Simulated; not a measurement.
# LiSb3: densities and their differences

Method: DFT r2SCAN, scalar-relativistic, plane waves, PAW.

**1. The starting structure**

Symmetry: Pm-3m, No. 221, cubic system. The conventional cell has a = 4.681 Å, b = 4.681 Å, c = 4.681 Å, α = 90.00°, β = 90.00°, γ = 90.00°. Li (site symmetry m-3m) has 12 Sb at 3.31 Å as nearest neighbours. Around Sb (site symmetry 4/mmm) lie 4 Li at 3.31 Å and 8 Sb at 3.31 Å.

Coordinates:

```
Li Sb
1.0
     4.68102    0.00000    0.00000
     0.00000    4.68102    0.00000
     0.00000    0.00000    4.68102
Li Sb
1 3
Direct
  0.00000 0.00000 0.00000
  0.50000 0.00000 0.50000
  0.00000 0.50000 0.50000
  0.50000 0.50000 0.00000
```

The structure comes from the Materials Project (structure only).

**2. Self-consistent density**

Input file input.yaml:

```yaml
crystal:
  lattice:
    - [4.681021, 0.0, 0.0]
    - [0.0, 4.681021, 0.0]
    - [0.0, 0.0, 4.681021]
  atoms:
    - { symbol: Li, position: [0.0, 0.0, 0.0] }
    - { symbol: Sb, position: [0.5, 0.0, 0.5] }
    - { symbol: Sb, position: [0.0, 0.5, 0.5] }
    - { symbol: Sb, position: [0.5, 0.5, 0.0] }
basis:
  ecutwfc: 500
  fft_grid_basis: typed
kpoints:
  mp_grid: { grid: [8, 8, 8] }
hamiltonian:
  xc: r2scan
scf:
  occupations: { method: gaussian, width: 0.05 }
output:
  forces: true
  stress: true
  eigenvalues: true
  bader: true
  write_density: true
  volumetric_format: npy
  elf: true
```

Launch:

```bash
dft run input.yaml --threads 1 --pin off --max-ram 2560MiB --backend cpu --events-out ev --progress --plain --runs-dir out
```

Q: Estimate wall time and peak memory on 1 thread of Intel Xeon Platinum 8559C (Emerald Rapids), shared host.

About 24 s, with a peak of 0.72 GiB.
